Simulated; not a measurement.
**Nudged elastic band run: Ba$_{4}$H$_{4}$Cl$_{4}$F, charge -1**

Input:

```yaml
crystal:
  lattice:
    - [-4.394, -4.394, 0.0]
    - [4.394, -4.394, 0.0]
    - [0.0, 0.0, 7.238]
  atoms:
    - { symbol: Ba, position: [0.23434003, 0.73319722, 0.20592843] }
    - { symbol: Ba, position: [0.2504641, 0.25099358, 0.77624536] }
    - { symbol: H, position: [0.50130318, 0.50015693, -0.01041565] }
    - { symbol: H, position: [0.00131011, 0.50015548, -0.02220297] }
    - { symbol: Cl, position: [0.26420013, 0.76303884, 0.66394868] }
    - { symbol: Cl, position: [0.30334355, 0.19814278, 0.32822817] }
    - { symbol: Ba, position: [0.76826535, 0.26711206, 0.20590811] }
    - { symbol: Ba, position: [0.75216598, 0.74928289, 0.77622861] }
    - { symbol: H, position: [0.00130971, 0.00013854, -0.01042056] }
    - { symbol: H, position: [0.50129606, 0.00013313, -0.02681186] }
    - { symbol: Cl, position: [0.73842293, 0.23724743, 0.66397762] }
    - { symbol: Cl, position: [0.69925795, 0.80221788, 0.32824588] }
    - { symbol: F, position: [0.0012702, 0.50015882, 0.41330359] }
total_charge: -1
basis:
  ecutwfc: 420.0
kpoints:
  mp_grid: { grid: [2, 2, 2] }
hamiltonian:
  xc: pbe
scf:
  occupations: { method: fermi_dirac, width: 0.02 }
  lower_state_search: "off"
neb:
  images: 5
  f_tol: 0.05
  initial_path: linear
  max_iterations: 40
  final_atoms:
    - { symbol: Ba, position: [0.24974642, 0.74871417, 0.22260513] }
    - { symbol: Ba, position: [0.23362891, 0.26689911, 0.79197104] }
    - { symbol: H, position: [0.50077392, 0.49974623, 0.00954009] }
    - { symbol: H, position: [0.00077844, 0.4997417, 0.01971355] }
    - { symbol: Cl, position: [0.30282414, 0.80178848, 0.67031901] }
    - { symbol: Cl, position: [0.26392922, 0.23658208, 0.33505397] }
    - { symbol: Ba, position: [0.75179394, 0.25076662, 0.22259512] }
    - { symbol: Ba, position: [0.76793098, 0.73260067, 0.79197414] }
    - { symbol: H, position: [0.0007782, -0.00025504, 0.00954328] }
    - { symbol: H, position: [0.50076746, -0.00024582, 0.02546147] }
    - { symbol: Cl, position: [0.69875402, 0.19771887, 0.67031924] }
    - { symbol: Cl, position: [0.73761225, 0.76290085, 0.33504568] }
    - { symbol: F, position: [0.00078498, 0.49976433, 0.58451008] }
  order_check: true
```

Launched with:

```bash
$ dft run input.yaml --threads 1 --pin off --max-ram 3072MiB --backend cpu --events-out ev --progress --plain --runs-dir out
```

Output, in part (warnings, iteration lines):

```
NEB end point (image 0): max|allowed force component| = 7.531e-3 eV/Å (the criterion of neb.relax_end_points is 1.000e-2)
NEB end point (image 6): max|allowed force component| = 1.849e-2 eV/Å (the criterion of neb.relax_end_points is 1.000e-2)
NEB iter   1: max|band force component| = 2.133e-1 eV/Å  barrier→ = 0.0809 eV  barrier← = 0.0807 eV  CI = image 3  Δτ_max = 0.1548 Å  (56 SCF iters)
NEB iter   2: max|band force component| = 4.169e-1 eV/Å  barrier→ = 0.1819 eV  barrier← = 0.1817 eV  CI = image 3  Δτ_max = 0.0785 Å  (38 SCF iters)
NEB iter   3: max|band force component| = 9.736e-2 eV/Å  barrier→ = 0.0512 eV  barrier← = 0.0510 eV  CI = image 3  Δτ_max = 0.0238 Å  (35 SCF iters)
NEB iter   4: max|band force component| = 1.418e-2 eV/Å  barrier→ = 0.0438 eV  barrier← = 0.0437 eV  CI = image 3  Δτ_max = 0.0000 Å  (243 SCF iters)
```

The run converged. By the program's own check the climbing image is a first-order saddle point (lowest curvatures found: -0.48 and 0.07 eV/Å²). Limits of this set-up: charged cell in a uniform background, uncorrected.

Final band:

```
image  path coordinate (Å)  energy (eV)
    0                 0.00        0.000
    1                 0.23        0.011
    2                 0.46        0.032
    3                 0.69        0.044
    4                 0.92        0.032
    5                 1.15        0.011
    6                 1.38        0.000
```

Run time: 4.5 min on 1 thread of Arm Neoverse V2, with other jobs on the host, peak memory 0.81 GiB.
